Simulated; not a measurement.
# Ca3MgF8: the cell at several levels of theory

Aim: relax Ca3MgF8 (fluorite host) with PBE, r2SCAN and PBEsol and see how far the functionals disagree on the cell. This is a trial cell built on a prototype, not taken from a measured structure, and it needn't be the compound's ground state.

Program: an electronic-structure code. PAW datasets, plane waves, zero pressure. The cell comes from a prototype generator: it can be a known phase or a hypothetical one. Spin polarisation is off.

## (1) Starting point

It is orthorhombic, Cmmm (No. 65); a = 7.615 Å, b = 10.769 Å, c = 3.807 Å in the conventional setting, 13.01 Å³ an atom. Around Ca lie 8 F at 2.33 Å; around F lie 2 Mg at 2.33 Å and 2 Ca at 2.33 Å; around F lie 4 Ca at 2.33 Å; around F lie 3 Ca at 2.33 Å and 1 Mg at 2.33 Å.

Structure file:

```
Ca F Mg
1.0
     3.80736   -5.38442    0.00000
     3.80736    5.38442    0.00000
     0.00000    0.00000    3.80736
Ca F Mg
3 8 1
Direct
  0.00000 0.00000 0.00000
  0.50000 0.00000 0.50000
  0.00000 0.50000 0.50000
  0.37500 0.62500 0.50000
  0.12500 0.87500 0.50000
  0.87500 0.62500 0.00000
  0.62500 0.87500 0.00000
  0.37500 0.12500 0.00000
  0.12500 0.37500 0.00000
  0.87500 0.12500 0.50000
  0.62500 0.37500 0.50000
  0.50000 0.50000 0.00000
```

## (2) Relaxing with PBE

Contents of input.yaml:

```yaml
crystal:
  lattice:
    - [3.8073591, -5.38441888, 0.0]
    - [3.8073591, 5.38441888, 0.0]
    - [0.0, 0.0, 3.8073591]
  atoms:
    - { symbol: Ca, position: [0.0, 0.0, 0.0] }
    - { symbol: F, position: [0.375, 0.625, 0.5] }
    - { symbol: F, position: [0.125, 0.875, 0.5] }
    - { symbol: Ca, position: [0.5, 0.0, 0.5] }
    - { symbol: F, position: [0.875, 0.625, 0.0] }
    - { symbol: F, position: [0.625, 0.875, 0.0] }
    - { symbol: Ca, position: [0.0, 0.5, 0.5] }
    - { symbol: F, position: [0.375, 0.125, 0.0] }
    - { symbol: F, position: [0.125, 0.375, 0.0] }
    - { symbol: Mg, position: [0.5, 0.5, 0.0] }
    - { symbol: F, position: [0.875, 0.125, 0.5] }
    - { symbol: F, position: [0.625, 0.375, 0.5] }
kpoints:
  mp_grid: { grid: [4, 4, 6] }
hamiltonian:
  xc: pbe
scf:
  occupations: { method: fermi_dirac, width: 0.02 }
relax:
  f_tol: 0.005
  cell: {}
```

Log:

```text
Engine: dft, x86_64-unknown-linux-gnu
Pseudopotentials: kind: paw
Pseudopotential: Ca, paw, valence charge 10, recommended cutoff 420 eV (normal), Ca.paw
Pseudopotential: F, paw, valence charge 7, recommended cutoff 420 eV (normal), F.paw
Pseudopotential: Mg, paw, valence charge 10, recommended cutoff 420 eV (normal), Mg.paw
Functional definition: PBE
  parameter kappa = 0.804
  parameter beta = 0.06672455060314922
  exchange = pbe_x(kappa = kappa, mu = beta*pi^2/3)
  correlation = pbe_c(beta = beta)
Crystal: 12 atoms, lattice volume = 156.105 Å³
Basis set: ecut = 420 eV, 3045 PW (Γ), exchange–correlation on 90×90×54 points (8 copies of the dense FFT grid, shifted against one another)
Bands: 60, of which v1, the nominal top of the filled ones, is band 48 counted from 1 (47 counted from 0)
Symmetry: 8 space group operations
Space group: Cmmm (ITA 65), of the structure as read, at distance tolerance 5.4e-5 Å
k-points: 28 of 96
Non-local potential: Ca, projectors of the file, l = 0: 3, l = 1: 2, l = 2: 2
Non-local potential: F, projectors of the file, l = 0: 2, l = 1: 2, l = 2: 1
Non-local potential: Mg, projectors of the file, l = 0: 3, l = 1: 2, l = 2: 1
PAW form: soft (Blöchl's): semilocal exchange-correlation on the pseudo side does not see the compensation charge
PAW one-centre angular grid: Ca, 110 points (default); XC on 64 Gauss nodes
PAW one-centre angular grid: F, 110 points (default); XC on 64 Gauss nodes
PAW one-centre angular grid: Mg, 110 points (default); XC on 64 Gauss nodes
Initial density: superposition of atomic densities (neutral atoms: chi_scale 0, normalization atom), corrected by the library's trained network
Initial wavefunctions: pseudopotential atomic-orbital guess
Functional: x = pbe(κ = 0.804, μ = 0.2195149727645171), c = pbe(β = 0.06672455060314922)
SCF iter   1: F=—  HF=-13863.923264 eV  |F-HF|=—  |Δ(HF+E_count)|=         —  Δρ=9.90e-4  dr2=1.41e-3  ethr=1.77e-3  ⟨swp⟩=9.7  Hψ=8701  notcnv=0  defer=1
preconditioner: auto → Resta (q_TF=auto, 2.516 Å⁻¹)  ε∞=3.3  [insulator: Δε(μ)=6.410 eV  Ē_g=17.871 eV  σ=0.020 eV  W_gap=1.00  n_scr=36 (ndim 8)  ℏωp=26.9 eV  f_vac=0.110  D(μ)=0.00/eV (n_scr^D=0)  ε∞_Penn≈3.3]
SCF iter   2: F=—  HF=-13863.924477 eV  |F-HF|=—  |Δ(HF+E_count)|=   1.21e-3  Δρ=5.13e-4  dr2=3.99e-4  ethr=1.47e-6  ⟨swp⟩=2.6  Hψ=3578  notcnv=0  defer=78
SCF iter   3: F=—  HF=-13863.925091 eV  |F-HF|=—  |Δ(HF+E_count)|=   6.14e-4  Δρ=2.52e-4  dr2=1.21e-4  ethr=4.15e-7  ⟨swp⟩=2.0  Hψ=2277  notcnv=0  defer=78
SCF iter   4: F=—  HF=-13863.924953 eV  |F-HF|=—  |Δ(HF+E_count)|=   1.38e-4  Δρ=7.42e-5  dr2=1.01e-5  ethr=1.26e-7  ⟨swp⟩=2.0  Hψ=2268  notcnv=0  defer=78
SCF iter   5: F=—  HF=-13863.926347 eV  |F-HF|=—  |Δ(HF+E_count)|=   1.39e-3  Δρ=3.79e-5  dr2=1.66e-6  ethr=1.06e-8  ⟨swp⟩=2.0  Hψ=3024  notcnv=0  defer=84
SCF iter   6: F=—  HF=-13863.926350 eV  |F-HF|=—  |Δ(HF+E_count)|=   3.14e-6  Δρ=1.19e-5  dr2=1.19e-7  ethr=1.73e-9  ⟨swp⟩=2.0  Hψ=2910  notcnv=0  defer=84
SCF iter   7: F=-13863.926350 eV  HF=-13863.926350 eV  |F-HF|=1.97e-8  |Δ(HF+E_count)|=   2.12e-7  Δρ=4.99e-6  dr2=2.90e-8  ethr=1.04e-10  ⟨swp⟩=4.0  Hψ=5617  notcnv=0
SCF 1 converged in 7 iterations: F = -13863.926350 eV  dr2 = 2.90e-8
relax step   1: F+E_penalty+E_count = -13863.92635045 eV  Δ(F+E_penalty+E_count) = +0.000e0 eV  max|allowed force component| = 8.715e-1 eV/Å  Δτ_max = 0.0000 Å  P = +1.160 GPa  Ω = 156.105 Å³  (7 SCF iters, dr2 threshold 1.00e-7 eV, accepted)
Crystal: 12 atoms, lattice volume = 157.727 Å³
Basis set: ecut = 420 eV, 3079 PW (Γ), exchange–correlation on 90×90×54 points (8 copies of the dense FFT grid, shifted against one another)
Initial density: handed on by an earlier stage of this run
Initial wavefunctions: those handed on with the density
iter 1 solved again at ethr=4.88e-5 eV; its pass at ethr=3.10e-3 eV (dr2=4.68e-2 eV) is discarded
SCF iter   1: F=—  HF=-13864.174747 eV  |F-HF|=—  |Δ(HF+E_count)|=         —  Δρ=9.04e-3  dr2=4.52e-2  ethr=4.88e-5  ⟨swp⟩=3.1  Hψ=7579  notcnv=0
preconditioner: auto → Resta (q_TF=auto, 2.512 Å⁻¹)  ε∞=3.3  [insulator: Δε(μ)=6.553 eV  Ē_g=17.750 eV  σ=0.020 eV  W_gap=1.00  n_scr=36 (ndim 8)  ℏωp=26.8 eV  f_vac=0.117  D(μ)=0.00/eV (n_scr^D=0)  ε∞_Penn≈3.3]
SCF iter   2: F=—  HF=-13864.167126 eV  |F-HF|=—  |Δ(HF+E_count)|=   7.62e-3  Δρ=4.59e-3  dr2=1.21e-2  ethr=4.71e-5  ⟨swp⟩=3.2  Hψ=2600  notcnv=0
SCF iter   3: F=—  HF=-13864.165253 eV  |F-HF|=—  |Δ(HF+E_count)|=   1.87e-3  Δρ=1.01e-3  dr2=1.40e-3  ethr=1.26e-5  ⟨swp⟩=3.4  Hψ=3119  notcnv=0
SCF iter   4: F=—  HF=-13864.164575 eV  |F-HF|=—  |Δ(HF+E_count)|=   6.78e-4  Δρ=4.01e-4  dr2=2.44e-4  ethr=1.45e-6  ⟨swp⟩=2.1  Hψ=2831  notcnv=0
SCF iter   5: F=—  HF=-13864.165132 eV  |F-HF|=—  |Δ(HF+E_count)|=   5.57e-4  Δρ=1.05e-4  dr2=1.76e-5  ethr=2.54e-7  ⟨swp⟩=2.1  Hψ=2642  notcnv=0
SCF iter   6: F=—  HF=-13864.165132 eV  |F-HF|=—  |Δ(HF+E_count)|=   4.47e-7  Δρ=3.69e-5  dr2=1.46e-6  ethr=1.84e-8  ⟨swp⟩=2.0  Hψ=2802  notcnv=0
SCF iter   7: F=-13864.165133 eV  HF=-13864.165133 eV  |F-HF|=8.69e-8  |Δ(HF+E_count)|=   1.86e-7  Δρ=1.65e-5  dr2=2.61e-7  ethr=1.25e-9  ⟨swp⟩=4.0  Hψ=5610  notcnv=0
SCF 2 converged in 7 iterations: F = -13864.165133 eV  dr2 = 2.61e-7
relax step   2: F+E_penalty+E_count = -13864.16513259 eV  Δ(F+E_penalty+E_count) = -2.388e-1 eV  max|allowed force component| = 1.794e-1 eV/Å  Δτ_max = 0.0986 Å  P = -0.573 GPa  Ω = 157.727 Å³  energy of the carried Pulay correction = -6.044e-3 eV  (7 SCF iters, dr2 threshold 1.20e-6 eV, accepted)
Crystal: 12 atoms, lattice volume = 156.805 Å³
Basis set: ecut = 420 eV, 3059 PW (Γ), exchange–correlation on 90×90×54 points (8 copies of the dense FFT grid, shifted against one another)
iter 1 solved again at ethr=3.17e-6 eV; its pass at ethr=3.10e-3 eV (dr2=3.04e-3 eV) is discarded
SCF iter   1: F=—  HF=-13864.182462 eV  |F-HF|=—  |Δ(HF+E_count)|=         —  Δρ=2.41e-3  dr2=3.02e-3  ethr=3.17e-6  ⟨swp⟩=3.4  Hψ=8838  notcnv=0  defer=1
preconditioner: auto → Resta (q_TF=auto, 2.514 Å⁻¹)  ε∞=3.3  [insulator: Δε(μ)=6.521 eV  Ē_g=17.699 eV  σ=0.020 eV  W_gap=1.00  n_scr=36 (ndim 8)  ℏωp=26.9 eV  f_vac=0.113  D(μ)=0.00/eV (n_scr^D=0)  ε∞_Penn≈3.3]
SCF iter   2: F=—  HF=-13864.182272 eV  |F-HF|=—  |Δ(HF+E_count)|=   1.89e-4  Δρ=1.23e-3  dr2=7.86e-4  ethr=3.15e-6  ⟨swp⟩=2.9  Hψ=2771  notcnv=0
SCF iter   3: F=—  HF=-13864.182294 eV  |F-HF|=—  |Δ(HF+E_count)|=   2.15e-5  Δρ=3.32e-4  dr2=1.20e-4  ethr=8.18e-7  ⟨swp⟩=2.2  Hψ=3055  notcnv=0
SCF iter   4: F=—  HF=-13864.182272 eV  |F-HF|=—  |Δ(HF+E_count)|=   2.21e-5  Δρ=9.61e-5  dr2=1.61e-5  ethr=1.25e-7  ⟨swp⟩=2.1  Hψ=2671  notcnv=0
SCF iter   5: F=-13864.182272 eV  HF=-13864.182271 eV  |F-HF|=3.40e-7  |Δ(HF+E_count)|=   3.72e-7  Δρ=1.89e-5  dr2=9.30e-7  ethr=1.25e-9  ⟨swp⟩=3.1  Hψ=6813  notcnv=0
SCF 3 converged in 5 iterations: F = -13864.182272 eV  dr2 = 9.30e-7
relax step   3: F+E_penalty+E_count = -13864.18227159 eV  Δ(F+E_penalty+E_count) = -1.714e-2 eV  max|allowed force component| = 4.499e-2 eV/Å  Δτ_max = 0.0276 Å  P = -0.114 GPa  Ω = 156.805 Å³  energy of the carried Pulay correction = -2.619e-3 eV  (5 SCF iters, dr2 threshold 1.20e-6 eV, accepted)
[... 10 lines left out ...]
relax step   4: F+E_penalty+E_count = -13864.18532917 eV  Δ(F+E_penalty+E_count) = -3.058e-3 eV  max|allowed force component| = 3.379e-2 eV/Å  Δτ_max = 0.0054 Å  P = +0.032 GPa  Ω = 156.558 Å³  energy of the carried Pulay correction = -1.696e-3 eV  (5 SCF iters, dr2 threshold 4.73e-7 eV, accepted)
[... 10 lines left out ...]
relax step   5: F+E_penalty+E_count = -13864.18642108 eV  Δ(F+E_penalty+E_count) = -1.092e-3 eV  max|allowed force component| = 1.158e-2 eV/Å  Δτ_max = 0.0056 Å  P = +0.054 GPa  Ω = 156.528 Å³  energy of the carried Pulay correction = -1.584e-3 eV  (5 SCF iters, dr2 threshold 1.45e-7 eV, accepted)
[... 9 lines left out ...]
relax step   6: F+E_penalty+E_count = -13864.18632143 eV  Δ(F+E_penalty+E_count) = +9.965e-5 eV  max|allowed force component| = 2.460e-3 eV/Å  Δτ_max = 0.0009 Å  P = -0.005 GPa  Ω = 156.633 Å³  energy of the carried Pulay correction = -1.974e-3 eV  (5 SCF iters, dr2 threshold 5.81e-8 eV, accepted)
[... 11 lines left out ...]
relax step   7: F+E_penalty+E_count = -13864.18876283 eV  Δ(F+E_penalty+E_count) = -2.441e-3 eV  max|allowed force component| = 2.437e-3 eV/Å  Δτ_max = 0.0000 Å  P = +0.030 GPa  Ω = 156.633 Å³  stress off target by 1.04e-1 GPa  SCF on the basis re-selected at this cell (its energy is not comparable with the rows above)  (7 SCF iters)
[... 10 lines left out ...]
relax step   8: F+E_penalty+E_count = -13864.18867936 eV  Δ(F+E_penalty+E_count) = +8.346e-5 eV  max|allowed force component| = 4.361e-4 eV/Å  Δτ_max = 0.0010 Å  P = +0.005 GPa  Ω = 156.685 Å³  energy of the carried Pulay correction = -1.976e-4 eV  (5 SCF iters, dr2 threshold 2.68e-8 eV, accepted)
iter 1 solved again at ethr=9.13e-8 eV; its pass at ethr=3.10e-3 eV (dr2=8.76e-5 eV) is discarded
SCF iter   1: F=—  HF=-13864.188694 eV  |F-HF|=—  |Δ(HF+E_count)|=         —  Δρ=2.85e-5  dr2=4.93e-7  ethr=9.13e-8  ⟨swp⟩=3.3  Hψ=13529  notcnv=0
preconditioner: auto → Resta (q_TF=auto, 2.514 Å⁻¹)  ε∞=3.3  [insulator: Δε(μ)=6.531 eV  Ē_g=17.708 eV  σ=0.020 eV  W_gap=1.00  n_scr=36 (ndim 8)  ℏωp=26.9 eV  f_vac=0.112  D(μ)=0.00/eV (n_scr^D=0)  ε∞_Penn≈3.3]
SCF iter   2: F=—  HF=-13864.188919 eV  |F-HF|=—  |Δ(HF+E_count)|=   2.24e-4  Δρ=1.54e-5  dr2=1.43e-7  ethr=5.14e-10  ⟨swp⟩=3.2  Hψ=4027  notcnv=0
SCF iter   3: F=—  HF=-13864.188919 eV  |F-HF|=—  |Δ(HF+E_count)|=   2.77e-8  Δρ=9.13e-6  dr2=3.88e-8  ethr=1.49e-10  ⟨swp⟩=2.0  Hψ=2953  notcnv=0
SCF iter   4: F=—  HF=-13864.188919 eV  |F-HF|=—  |Δ(HF+E_count)|=   5.63e-8  Δρ=3.22e-6  dr2=7.64e-9  ethr=4.05e-11  ⟨swp⟩=2.1  Hψ=2715  notcnv=0
SCF iter   5: F=—  HF=-13864.188919 eV  |F-HF|=—  |Δ(HF+E_count)|=   5.34e-9  Δρ=5.02e-7  dr2=3.25e-10  ethr=7.96e-12  ⟨swp⟩=2.0  Hψ=2828  notcnv=0
SCF iter   6: F=-13864.188919 eV  HF=-13864.188919 eV  |F-HF|=1.46e-11  |Δ(HF+E_count)|=  3.17e-10  Δρ=1.98e-7  dr2=5.58e-11  ethr=1.00e-12  ⟨swp⟩=5.4  Hψ=6454  notcnv=0
SCF 9 converged in 6 iterations: F = -13864.188919 eV  dr2 = 5.58e-11
relax step   9: F+E_penalty+E_count = -13864.18891893 eV  Δ(F+E_penalty+E_count) = -2.396e-4 eV  max|allowed force component| = 4.553e-4 eV/Å  Δτ_max = 0.0000 Å  P = +0.006 GPa  Ω = 156.685 Å³  stress off target by 2.46e-2 GPa  SCF on the basis re-selected at this cell (its energy is not comparable with the rows above)  (6 SCF iters)
basis re-selected at this cell: Δ(F+E_penalty+E_count) = -2.396e-4 eV, ΔP = +0.001 GPa vs the last step (what re-selecting the basis moved, of the pressure what is left beyond the Pulay correction that the steps carried, after the strain that the cell walked since its last selection, with what the two solves' SCF thresholds leave and, on support functions, any second-order correction that the steps lacked; it is no measure of the basis error at this ecutwfc). This SCF's stress stands 2.46e-2 GPa from its target on what of the cell is left free (relax.cell.stress_tol is 5.00e-2 GPa) and its largest allowed force component is 4.55e-4 eV/Å (relax.f_tol is 5.00e-3 eV/Å): within both
SCF converged after 6 iterations
Free energy (F): -13864.188919 eV
Harris-Foulkes:  -13864.188919 eV  (|F-HF|=1.46e-11)
Internal energy: -13864.188919 eV  (E = F + TS)
E sigma→0 (E₀):  -13864.188919 eV
Fermi energy:    6.670159 eV
--- Per-component energies (eV) ---
  E_band       = -970.978070
  E_kinetic    = 2572.628760
  E_local      = -8007.863245  (includes V_loc(G=0)·N_el)
  E_nonlocal   = 871.865291
  E_hartree    = 2862.098328
  E_xc         = -1086.678709
  E_vxc        = -1378.972782  (∫ρ·V_xc dr)
  E_paw        = -4473.227530  (= ΣΔE_a)
  E_vpaw       = -752.849445  (= ΣTr[D̂ρ^β])
  E_aug_tail   = 0.016557  (compensation charges beyond the density's cutoff)
  E_ewald      = -6603.028371
  E_smearing   = -0.000000  (= −TS)
  E_closure    = 0.000000  (closes the sum)
  Σ components = -13864.188919   (vs F -13864.188919, Δ=0.00e0)
--- Forces (eV/Å), atoms counted from 1 ---
  atom   1  Ca     0.00000000     0.00000000     0.00000000
  atom   2  F      0.00000000     0.00045531     0.00000000
  atom   3  F      0.00000000    -0.00010719     0.00000000
  atom   4  Ca     0.00000000     0.00000000     0.00000000
  atom   5  F      0.00000527    -0.00021333     0.00000000
  atom   6  F      0.00000527     0.00021333     0.00000000
  atom   7  Ca     0.00000000     0.00000000     0.00000000
  atom   8  F     -0.00000527    -0.00021333     0.00000000
  atom   9  F     -0.00000527     0.00021333     0.00000000
  atom  10  Mg     0.00000000     0.00000000     0.00000000
  atom  11  F      0.00000000     0.00010719     0.00000000
  atom  12  F      0.00000000    -0.00045531     0.00000000
  max |Σ_I F_I| component: 4.04e-28 eV/Å
--- Stress (GPa, compression-positive) ---
       -0.010218       0.000000       0.000000
        0.000000       0.004547       0.000000
        0.000000       0.000000       0.024571
  P = ⅓ Tr σ = 0.0063 GPa (0.063 kbar)
--- Band table (eV; the first three rows and the last of 28) ---
  k-point 0: bands = ["-68.7756", "-35.5345", "-35.5269", "-35.5261", "-33.1165", "-32.8661", "-32.8533", "-17.3544", "-17.0175", "-16.8401", "-16.7033", "-16.6896", "-16.4290", "-16.0685", "-15.8513", "-14.1400", "-14.0347", "-14.0068", "-13.8925", "-13.8811", "-13.8748", "-13.5733", "-13.4337", "-13.3305", "0.1884", "0.8866", "0.9462", "0.9607", "1.2101", "1.2287", "1.5087", "1.5854", "1.6555", "1.6678", "1.7338", "1.7356", "1.7744", "1.9537", "1.9658", "2.1363", "2.1755", "2.3415", "2.9200", "2.9284", "2.9733", "3.0007", "3.0995", "3.3787", "9.9292", "11.3825", "12.2056", "12.2155", "12.4928", "12.6115", "12.6913", "13.0250", "13.0638", "13.2116", "13.7243", "13.8411"]
  k-point 1: bands = ["-68.7756", "-35.5344", "-35.5269", "-35.5268", "-33.1132", "-32.8636", "-32.8505", "-17.2977", "-17.0777", "-16.8053", "-16.7536", "-16.6614", "-16.5139", "-16.1105", "-15.9047", "-14.0523", "-14.0351", "-13.9968", "-13.8935", "-13.7994", "-13.7819", "-13.6335", "-13.4458", "-13.3921", "0.3012", "0.8350", "1.0094", "1.0227", "1.1370", "1.2200", "1.2492", "1.2746", "1.2960", "1.5845", "1.7513", "1.9071", "1.9268", "2.0905", "2.2186", "2.2297", "2.3022", "2.4872", "2.8377", "2.9217", "2.9263", "2.9427", "3.1027", "3.3512", "10.4072", "11.5286", "12.0414", "12.0784", "12.2888", "12.7051", "12.7967", "12.8092", "13.1128", "13.1976", "13.5132", "13.5579"]
  k-point 2: bands = ["-68.7756", "-35.5341", "-35.5283", "-35.5268", "-33.1065", "-32.8586", "-32.8450", "-17.2014", "-17.1735", "-16.8739", "-16.7321", "-16.6688", "-16.5439", "-16.1664", "-16.0583", "-14.0777", "-13.9688", "-13.8961", "-13.8446", "-13.7648", "-13.6487", "-13.6109", "-13.5335", "-13.4582", "0.4303", "0.6909", "0.7511", "0.9657", "1.0002", "1.0912", "1.1948", "1.4650", "1.5046", "1.5478", "1.7825", "1.8837", "1.9676", "2.0660", "2.1089", "2.2771", "2.3041", "2.4155", "2.9239", "2.9307", "3.0838", "3.0868", "3.1529", "3.3055", "11.4176", "11.5859", "11.8707", "11.8832", "12.4350", "12.5642", "12.9072", "13.0312", "13.1552", "13.1562", "13.1718", "13.2221"]
  k-point 27: bands = ["-68.7755", "-35.5340", "-35.5290", "-35.5268", "-33.1031", "-32.8560", "-32.8422", "-17.4853", "-17.0305", "-16.8208", "-16.8103", "-16.5512", "-16.4325", "-16.3284", "-15.9295", "-14.1343", "-14.0621", "-14.0534", "-13.9367", "-13.8480", "-13.5800", "-13.5061", "-13.4428", "-13.3080", "0.0136", "0.3674", "1.0390", "1.1708", "1.2716", "1.4033", "1.4432", "1.5337", "1.5354", "1.5919", "1.6730", "1.7297", "1.7424", "1.8874", "2.1062", "2.2258", "2.2471", "2.3035", "2.8517", "2.9867", "3.0097", "3.0788", "3.3158", "3.3979", "11.0111", "11.5795", "12.4940", "12.5403", "12.6423", "12.7847", "12.8703", "12.8855", "13.1377", "13.4836", "13.6517", "13.8357"]
--- Relaxed structure (7 steps of the walk, 7 accepted, 2 SCFs on fresh bases) ---
  F+E_penalty+E_count = -13864.18891893 eV   max|allowed force component| = 4.553e-4 eV/Å   (the final SCF, on the basis selected at the relaxed cell)
  cell:  # Å, volume = 156.6846 Å³
    - [3.780546914557124, -5.396120103735715, 0.0]
    - [3.780546914557124, 5.396120103735715, 0.0]
    - [0.0, 0.0, 3.840255202425598]
  atoms:
    - { symbol: Ca, position: [-1.360899676168381e-19, -1.4867491639042683e-19, 0.0] }
    - { symbol: F, position: [0.38319647127509004, 0.6168035287249102, 0.5] }
    - { symbol: F, position: [0.12536001753513376, 0.8746399824648665, 0.5] }
    - { symbol: Ca, position: [0.5000000000000001, 0.0, 0.5] }
    - { symbol: F, position: [0.856307404466129, 0.6148093667074335, 0.0] }
    - { symbol: F, position: [0.6148093667074335, 0.856307404466129, 0.0] }
    - { symbol: Ca, position: [0.0, 0.5000000000000001, 0.5] }
    - { symbol: F, position: [0.38519063329256664, 0.14369259553387123, 0.0] }
    - { symbol: F, position: [0.14369259553387123, 0.38519063329256664, 0.0] }
    - { symbol: Mg, position: [0.5000000000000001, 0.5000000000000001, 0.0] }
    - { symbol: F, position: [0.8746399824648665, 0.12536001753513376, 0.5] }
    - { symbol: F, position: [0.6168035287249102, 0.38319647127509004, 0.5] }
```

Wall time 9.7 s (1 × NVIDIA H100 80GB HBM3 with 2 threads of AMD EPYC 7R13 (Zen 3), shared host); peak host memory 1.3 GiB.

Ionic steps:

| step | energy change (meV/atom) | largest force (eV/Å) | pressure (GPa) | volume (Å³/atom) |
| --- | --- | --- | --- | --- |
| 1 | 0.0 | 0.8715 | 1.16 | 13.009 |
| 2 | -19.9 | 0.1794 | -0.57 | 13.144 |
| 3 | -21.3 | 0.0450 | -0.11 | 13.067 |
| 4 | -21.6 | 0.0338 | 0.03 | 13.047 |
| 5 | -21.7 | 0.0116 | 0.05 | 13.044 |
| 6 | -21.7 | 0.0025 | 0.00 | 13.053 |
| 7 | -21.9 | 0.0024 | 0.03 | 13.053 |
| 8 | -21.9 | 0.0004 | 0.00 | 13.057 |
| 9 | -21.9 | 0.0005 | 0.01 | 13.057 |

Step 7 solves the same cell on a plane-wave basis chosen anew, so the energy can jump there without a move.

The table lists every geometry solved, with passes on a fresh basis, whose energies don't compare exactly with the rows above.

|  | before | after | change |
| --- | --- | --- | --- |
| a (Å) | 7.615 | 7.561 | -0.70 % |
| b (Å) | 10.769 | 10.792 | +0.22 % |
| c (Å) | 3.807 | 3.840 | +0.86 % |
| volume (Å³/atom) | 13.009 | 13.057 | +0.37 % |
| shortest distance (Å) | 2.332 | 2.207 | -5.34 % |
| space group | Cmmm | Cmmm | same |

(Continued in part 2 of 3.)
